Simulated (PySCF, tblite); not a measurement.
# C7H13As: infrared bands, NMR shifts, electronic excitations and core binding energies in gas and solvents

Aim: compute the infrared bands, NMR shifts, electronic excitations and core binding energies of C7H13As (`C=CC[C@@H]1CCC[AsH]1`), and see what a dielectric continuum does where one was used.

Programs: tblite 0.8.0 and PySCF 2.14.0, with density-fitted response routines of our own. Each step states its level of theory. These are calculated values for one molecule, in the gas phase or a continuum, unless marked as measured. Atoms are numbered from 0 throughout.

### Step 1. Starting geometry

21 atoms, charge 0, multiplicity 1; geometry from: force field or distance geometry start.

Bonds of the start (Å): C0–C1 1.34, C1–C2 1.47, C2–C3 1.48, C3–C4 1.50, C4–C5 1.47, C5–C6 1.48, C6–As7 1.97, As7–C3 1.98, C0–H8 1.09, C0–H9 1.09, C1–H10 1.11, C2–H11 1.11, C2–H12 1.13, C3–H13 1.11, C4–H14 1.11, C4–H15 1.11, C5–H16 1.12, C5–H17 1.13, C6–H18 1.09, C6–H19 1.14, As7–H20 1.56.

### Step 2. Relaxing the molecule with GFN2-xTB

What the job is given:

```
{"job": {"kind": "relax", "xc": "GFN2-xTB", "basis": "xTB"}, "charge": 0, "multiplicity": 1}
C     -3.167800    -1.114900    -0.529400
C     -2.457900    -0.646700     0.503200
C     -1.484900     0.425300     0.223000
C     -0.073200     0.096300     0.518400
C      0.816700     1.264900     0.195200
C      2.229300     0.860100     0.229400
C      2.527400    -0.319500    -0.617700
As     0.748400    -1.162200    -0.767500
H     -2.958900    -0.627900    -1.476800
H     -3.910000    -1.905100    -0.406600
H     -2.597900    -1.080500     1.509800
H     -1.576100     0.689700    -0.852100
H     -1.777300     1.295500     0.890300
H      0.114400    -0.317500     1.525700
H      0.647000     2.054600     0.961300
H      0.548400     1.723000    -0.776300
H      2.592800     0.796000     1.282300
H      2.819200     1.721700    -0.195700
H      2.984000    -0.106000    -1.582000
H      3.152500    -1.013900     0.033200
H      0.815000    -2.616100    -0.204200
```

On the command line:

```console
> OMP_NUM_THREADS=1 python probes_run.py task.json out
```

One launch serves the whole session: the jobs run in the order shown.

Output:

```text
step      E/eV     max force
  0    -650.50162    3.601
  1    -650.97200    1.972
  2    -651.13278    1.071
  3    -651.27335    0.674
  4    -651.31584    0.542
  5    -651.33896    0.470
  6    -651.36636    0.420
  7    -651.39374    0.460
  8    -651.41784    0.308
  9    -651.43604    0.302
 10    -651.44966    0.269
 11    -651.46012    0.248
 12    -651.46961    0.240
 13    -651.47891    0.250
 14    -651.48825    0.221
 15    -651.49655    0.203
 16    -651.50262    0.178
 17    -651.50698    0.151
 18    -651.51098    0.167
 19    -651.51533    0.165
 20    -651.51993    0.193
 21    -651.52457    0.156
 22    -651.52958    0.133
 23    -651.53515    0.160
 24    -651.54051    0.164
 25    -651.54499    0.161
 26    -651.54863    0.111
 27    -651.55205    0.126
 28    -651.55614    0.149
 29    -651.56143    0.183
 30    -651.56807    0.203
 31    -651.57599    0.229
 32    -651.58430    0.235
 33    -651.59132    0.184
 34    -651.59689    0.121
 35    -651.60151    0.154
 36    -651.60501    0.162
 37    -651.60726    0.108
 38    -651.60874    0.093
 39    -651.60991    0.065
 40    -651.61084    0.092
 41    -651.61166    0.083
 42    -651.61236    0.050
 43    -651.61300    0.059
 44    -651.61361    0.063
 45    -651.61452    0.073
 46    -651.61565    0.077
 47    -651.61712    0.081
 48    -651.61874    0.103
 49    -651.62039    0.097
 50    -651.62200    0.094
 51    -651.62370    0.096
 52    -651.62554    0.108
 53    -651.62756    0.115
 54    -651.62979    0.109
 55    -651.63215    0.116
 56    -651.63430    0.097
 57    -651.63611    0.107
 58    -651.63783    0.101
 59    -651.63953    0.087
 60    -651.64108    0.076
 61    -651.64234    0.092
 62    -651.64334    0.090
 63    -651.64436    0.068
 64    -651.64542    0.060
 65    -651.64590    0.055
 66    -651.64648    0.060
 67    -651.64698    0.056
 68    -651.64759    0.064
 69    -651.64816    0.058
 70    -651.64868    0.050
 71    -651.64918    0.050
 72    -651.64963    0.048
 73    -651.65006    0.048
 74    -651.65052    0.051
 75    -651.65103    0.052
 76    -651.65157    0.051
 77    -651.65210    0.047
 78    -651.65260    0.048
 79    -651.65307    0.047
 80    -651.65354    0.056
 81    -651.65399    0.054
 82    -651.65443    0.044
 83    -651.65484    0.047
 84    -651.65515    0.030
 85    -651.65533    0.027
 86    -651.65543    0.021
 87    -651.65549    0.018
 88    -651.65555    0.020
 89    -651.65560    0.020
 90    -651.65565    0.018
 91    -651.65571    0.019
 92    -651.65579    0.023
 93    -651.65587    0.024
 94    -651.65594    0.019
 95    -651.65599    0.017
 96    -651.65605    0.017
 97    -651.65610    0.020
 98    -651.65616    0.016
 99    -651.65622    0.018
100    -651.65631    0.023
101    -651.65645    0.031
102    -651.65667    0.040
103    -651.65693    0.044
104    -651.65719    0.046
105    -651.65742    0.049
106    -651.65768    0.048
107    -651.65806    0.077
108    -651.65869    0.058
109    -651.65915    0.090
110    -651.65956    0.037
111    -651.65976    0.041
112    -651.65990    0.033
113    -651.66004    0.019
114    -651.66019    0.021
115    -651.66025    0.021
116    -651.66036    0.022
117    -651.66046    0.017
118    -651.66056    0.019
119    -651.66062    0.016
120    -651.66065    0.013
121    -651.66067    0.010
122    -651.66069    0.008
```

Along the way: (not every step is listed)

```tsv
step	energy from step 0 (eV)	largest force (eV/Å)
0	0.0000	3.6005
1	-0.4704	1.9720
2	-0.6312	1.0710
3	-0.7717	0.6735
4	-0.8142	0.5417
5	-0.8373	0.4700
6	-0.8647	0.4205
7	-0.8921	0.4598
8	-0.9162	0.3082
18	-1.0094	0.1672
28	-1.0545	0.1491
38	-1.1071	0.0925
48	-1.1171	0.1028
58	-1.1362	0.1012
68	-1.1460	0.0636
78	-1.1510	0.0475
88	-1.1539	0.0199
98	-1.1545	0.0161
108	-1.1571	0.0582
117	-1.1588	0.0174
118	-1.1589	0.0187
119	-1.1590	0.0156
120	-1.1590	0.0130
121	-1.1590	0.0105
122	-1.1591	0.0084
```

Close pairs (by a distance rule), those that changed most:

```tsv
bond	before (Å)	after (Å)	change (Å)
C2–C3	1.479	1.533	+0.054
C4–C5	1.470	1.523	+0.053
C6–H19	1.139	1.091	-0.047
As7–H20	1.561	1.514	-0.046
C5–C6	1.483	1.523	+0.040
C2–H12	1.135	1.095	-0.040
C3–As7	1.978	2.016	+0.038
C5–H17	1.127	1.093	-0.034
```

The end geometry stands in the next job.

### Step 3. Harmonic vibrations with GFN2-xTB

What the job is given:

```
{"job": {"kind": "ir", "xc": "GFN2-xTB", "basis": "xTB"}, "charge": 0, "multiplicity": 1}
C     -2.937850    -1.327410    -0.575495
C     -2.487723    -0.521448     0.369628
C     -1.525390     0.594069     0.119080
C     -0.112129     0.166685     0.531281
C      0.899424     1.304706     0.386954
C      2.292847     0.695310     0.300407
C      2.258960    -0.323312    -0.831204
As     0.578072    -1.352750    -0.599126
H     -2.663200    -1.185564    -1.610507
H     -3.610219    -2.141538    -0.364316
H     -2.774405    -0.674019     1.402684
H     -1.526009     0.852269    -0.944415
H     -1.820552     1.480561     0.689595
H     -0.137337    -0.165901     1.575156
H      0.823610     2.008009     1.220263
H      0.695546     1.855220    -0.537404
H      2.525204     0.193251     1.244185
H      3.051440     1.464148     0.130706
H      2.220324     0.192847    -1.796343
H      3.140444    -0.966521    -0.837304
H      1.100024    -2.131669     0.589814
```

Output:

```text
mode    cm-1     km/mol
  1      53.9      0.38
  2      74.8      0.11
  3      84.7      0.26
  4     167.1      0.35
  5     247.2      0.29
  6     270.5      1.63
  7     337.2      1.71
  8     390.4      5.26
  9     445.1      0.70
 10     489.2     10.13
 11     535.0     16.32
 12     562.1     31.03
 13     655.3      5.58
 14     672.2     10.95
 15     746.8     46.94
 16     822.0     32.05
 17     884.0      8.54
 18     894.4      8.91
 19     914.2      3.97
 20     938.0      0.67
 21     972.1      2.56
 22     978.8      9.26
 23    1010.3     19.87
 24    1028.6      4.82
 25    1060.3      5.79
 26    1072.0      1.21
 27    1087.2      5.24
 28    1106.6      2.92
 29    1146.6      3.49
 30    1187.8      6.58
 31    1206.4      2.24
 32    1243.9      2.13
 33    1255.0      7.19
 34    1258.2      2.91
 35    1286.9      1.64
 36    1315.9      1.57
 37    1326.4      1.14
 38    1335.9      0.95
 39    1406.6      1.63
 40    1458.6      0.04
 41    1478.0      1.41
 42    1487.8      2.34
 43    1497.3      0.06
 44    1708.6     11.78
 45    1849.6    798.55
 46    2899.5     30.20
 47    2918.0     34.72
 48    2932.7     24.23
 49    2934.3     45.28
 50    2944.2      3.86
 51    2948.0    168.50
 52    2953.9     27.21
 53    2962.5    111.36
 54    2967.2     61.46
 55    3046.6     35.11
 56    3070.0     35.69
 57    3118.7     45.75
```

Which atoms move in the most intense modes:

```tsv
cm⁻¹	km/mol	atoms
747	46.9	H20 87 %
1850	798.5	H20 98 %
2934	45.3	H15 48 %, H12 23 %, H16 11 %
2948	168.5	H17 26 %, H16 24 %, H11 14 %, H15 14 %
2962	111.4	H14 51 %, H19 20 %, H17 11 %
2967	61.5	H19 60 %, H17 13 %, H16 13 %
3070	35.7	H8 84 %
3119	45.8	H9 83 %
```

### Step 4. Geometry optimisation at PBE0-D3(BJ)/def2-SVP

What the job is given:

```
{"job": {"xc": "PBE0", "basis": "def2-SVP", "d3": "d3bj", "grid": 1, "shake": 0.01, "kind": "geom"}, "charge": 0, "multiplicity": 1}
C     -2.917440    -1.352970    -0.571310
C     -2.493400    -0.525970     0.367470
C     -1.545590     0.591750     0.110430
C     -0.078900     0.168940     0.527750
C      0.896610     1.298030     0.376400
C      2.288940     0.700130     0.298020
C      2.268540    -0.325310    -0.830960
As     0.593530    -1.347300    -0.604180
H     -2.665030    -1.180160    -1.591160
H     -3.612920    -2.143970    -0.354290
H     -2.783270    -0.676940     1.411510
H     -1.520210     0.853180    -0.937710
H     -1.848830     1.490770     0.680000
H     -0.154020    -0.163140     1.582160
H      0.819160     1.997240     1.220520
H      0.695020     1.869280    -0.529930
H      2.527140     0.204370     1.242130
H      3.042180     1.469990     0.136530
H      2.218180     0.185020    -1.794050
H      3.115510    -0.959620    -0.832390
H      1.083640    -2.131060     0.580170
```

Output:

```text
step   0  E = -2509.35667378  max force = 0.040304
step   1  E = -2509.36375039  max force = 0.005738
step   2  E = -2509.36408102  max force = 0.001138
step   3  E = -2509.36413333  max force = 0.001164
step   4  E = -2509.36417946  max force = 0.000619
step   5  E = -2509.36421837  max force = 0.000993
step   6  E = -2509.36423927  max force = 0.001568
step   7  E = -2509.36426432  max force = 0.000438
step   8  E = -2509.36426719  max force = 0.000181
optimisation converged
```

It took 2.9 min on 1 thread of Arm Neoverse V2, shared host; peak memory 0.95 GiB.

The steps of the relaxation:

```tsv
step	energy from step 0 (eV)	largest force component (eV/Å)
0	0.0000	2.0725
1	-0.1926	0.2951
2	-0.2016	0.0585
3	-0.2030	0.0599
4	-0.2042	0.0318
5	-0.2053	0.0511
6	-0.2059	0.0806
7	-0.2065	0.0225
8	-0.2066	0.0093
```

Close pairs (by a distance rule), those that changed most:

```tsv
bond	before (Å)	after (Å)	change (Å)
C2–C3	1.582	1.528	-0.055
C6–H19	1.058	1.100	+0.041
C0–H8	1.065	1.095	+0.030
C3–C4	1.500	1.530	+0.030
As7–H20	1.502	1.529	+0.026
C2–H11	1.081	1.104	+0.023
C0–H9	1.075	1.093	+0.018
C4–H15	1.090	1.106	+0.016
```

The next job starts from the end point, and lists it.

```tsv
at the end point	value
point group (found at 0.08 Å tolerance)	C1
rotational constants (GHz, main isotopes)	2.396, 1.013, 0.760
dipole moment (D)	1.39
```

### Step 5. Nuclear shieldings: PBE0/pcSseg-1

What the job is given:

```
{"job": {"kind": "nmr", "xc": "PBE0", "basis": "pcSseg-1"}, "charge": 0, "multiplicity": 1}
C     -2.864968    -1.249177    -0.469848
C     -2.201291    -0.559700     0.458930
C     -1.243224     0.556158     0.187477
C      0.188097     0.234576     0.613706
C      1.140125     1.428950     0.528340
C      2.578130     0.928170     0.495873
C      2.677673    -0.112906    -0.612994
As     1.023777    -1.211226    -0.514616
H     -2.753615    -1.022407    -1.535158
H     -3.539961    -2.066489    -0.202712
H     -2.333451    -0.830039     1.515319
H     -1.265738     0.816637    -0.884905
H     -1.574122     1.458838     0.735932
H      0.177633    -0.146518     1.647835
H      0.965143     2.130304     1.362026
H      0.932444     1.990624    -0.401197
H      2.826313     0.462168     1.465524
H      3.291922     1.756545     0.347839
H      2.687583     0.367690    -1.604536
H      3.572741    -0.748175    -0.546282
H      1.501377    -2.046824     0.672864
```

With the program's defaults for keys left out, this is: GIAO PBE0/pcSseg-1 NMR shielding, non-relativistic, gas phase.

Output:

```text
coarse grid: 75728 points
cycle   1  E = -2509.4807479725  dE = -9.308e-02  |g| = 7.775e-01  |ddm| = 4.135e+00
cycle   2  E = -2509.4665517541  dE =  1.420e-02  |g| = 6.775e-01  |ddm| = 8.671e-01
cycle   3  E = -2509.5360309761  dE = -6.948e-02  |g| = 1.466e-01  |ddm| = 6.133e-01
cycle   4  E = -2509.5410119624  dE = -4.981e-03  |g| = 4.790e-02  |ddm| = 1.901e-01
cycle   5  E = -2509.5415884577  dE = -5.765e-04  |g| = 8.807e-03  |ddm| = 4.838e-02
cycle   6  E = -2509.5416056456  dE = -1.719e-05  |g| = 3.748e-03  |ddm| = 1.085e-02
cycle   7  E = -2509.5416090561  dE = -3.411e-06  |g| = 9.911e-04  |ddm| = 3.941e-03
final grid: 161368 points
cycle   8  E = -2509.5415866198  dE =  1.631e-07  |g| = 1.557e-03  |ddm| = 4.692e-03
cycle   9  E = -2509.5415853220  dE =  1.298e-06  |g| = 2.719e-03  |ddm| = 3.844e-03
cycle  10  E = -2509.5415872703  dE = -1.948e-06  |g| = 1.826e-04  |ddm| = 2.369e-03
cycle  11  E = -2509.5415872794  dE = -9.142e-09  |g| = 2.746e-05  |ddm| = 2.037e-04
cycle  12  E = -2509.5415872795  dE = -9.368e-11  |g| = 4.520e-06  |ddm| = 2.276e-05
converged SCF energy = -2509.5415872795

GIAO shielding tensors (ppm)
atom      isotropic    diamagn.    paramagn.     s11        s22        s33       span
  0 C       59.698     253.211    -193.513    -53.341     78.781    153.655    206.996
  1 C       35.879     256.040    -220.161    -90.337     45.089    152.886    243.223
  2 C      140.421     245.735    -105.314    124.249    140.295    156.719     32.470
  3 C      144.029     249.309    -105.280    106.386    150.076    175.624     69.239
  4 C      144.045     246.675    -102.630    114.926    154.368    162.842     47.915
  5 C      148.565     248.191     -99.626    122.291    156.709    166.696     44.404
  6 C      159.465     250.569     -91.104    134.861    162.956    180.578     45.718
  7 As    1479.629    2875.077   -1395.448   1259.867   1564.480   1614.542    354.674
  8 H       25.846      30.729      -4.883     21.729     25.361     30.449      8.720
  9 H       25.974      27.445      -1.471     22.859     25.074     29.989      7.130
 10 H       25.325      30.646      -5.321     22.135     25.221     28.619      6.483
 11 H       29.509      32.133      -2.625     26.486     28.260     33.780      7.294
 12 H       28.730      30.441      -1.711     23.705     27.982     34.504     10.799
 13 H       28.993      33.945      -4.952     25.267     26.827     34.886      9.619
 14 H       29.245      30.401      -1.157     24.087     27.352     36.294     12.207
 15 H       30.338      31.464      -1.125     25.654     29.319     36.042     10.389
 16 H       29.758      30.312      -0.555     25.529     27.059     36.684     11.155
 17 H       29.103      28.012       1.091     23.293     26.408     37.607     14.314
 18 H       30.046      30.584      -0.538     24.431     27.629     38.079     13.648
 19 H       29.516      29.502       0.014     23.981     26.576     37.991     14.010
 20 H       28.027      31.295      -3.269     21.393     23.735     38.953     17.560
```

Wall time 38 s (1 thread of Arm Neoverse V2, shared host); peak memory 1.1 GiB.

The references, computed at this level on geometries of the same kind, shield at (ppm): 1H TMS 31.27, 13C TMS 184.4, 75As AsH3 1910. Their shielding less the atom's gives the shift. The references are single molecules in the gas phase. Shifts against hydride references such as AlH4− lie on their own scale.

```tsv
atoms	environment	σ (ppm)	δ (ppm)
C1	alkene CH	35.9	148.5
C0	terminal =CH2 carbon	59.7	124.7
C2	allylic sp3 CH2	140.4	44.0
C3	sp3 CH bonded to As	144.0	40.4
C4	sp3 CH2 in a ring	144.0	40.4
C5	sp3 CH2 in a ring	148.6	35.8
C6	sp3 CH2 bonded to As	159.5	24.9
H10	hydrogen on an alkene CH	25.32	5.94
H8	hydrogen on a terminal =CH2 carbon	25.85	5.42
H9	hydrogen on a terminal =CH2 carbon	25.97	5.29
H20	hydrogen on an arsenic bonded to 2 C, in a 5-membered ring	28.03	3.24
H12	hydrogen on an allylic sp3 CH2	28.73	2.54
H13	hydrogen on an sp3 CH bonded to As	28.99	2.27
H17	hydrogen on an sp3 CH2 in a ring	29.10	2.16
H14	hydrogen on an sp3 CH2 in a ring	29.24	2.02
H11	hydrogen on an allylic sp3 CH2	29.51	1.76
H19	hydrogen on an sp3 CH2 bonded to As	29.52	1.75
H16	hydrogen on an sp3 CH2 in a ring	29.76	1.51
H18	hydrogen on an sp3 CH2 bonded to As	30.05	1.22
H15	hydrogen on an sp3 CH2 in a ring	30.34	0.93
As7	arsenic bonded to 2 C, H, in a 5-membered ring	1480	431
```

The run also stored atomic charges by several schemes (e):

```tsv
atoms	Mulliken	IAO	Hirshfeld	ESP fit
C0	-0.15	-0.31	-0.10	-0.57
C1	-0.24	-0.13	-0.04	0.11
C2	-0.10	-0.25	-0.08	-0.48
C3	-0.48	-0.26	-0.07	0.37
C4	-0.16	-0.25	-0.07	-0.05
C5	-0.19	-0.25	-0.07	-0.15
C6	-0.37	-0.43	-0.12	-0.05
As7	0.15	0.31	0.15	-0.25
```

Mayer bond orders: C0–C1 1.98, C1–C2 1.04, C2–C3 0.98, C3–C4 0.98, C4–C5 1.04, C5–C6 1.01, C6–As7 1.01, As7–C3 0.95.

Ring of atoms C3, C4, C5, C6, As7: NICS(0) -6.1, NICS(1) -4.2, NICS(1)zz -2.1 ppm (means of both faces).

[end of part 1 of 3]
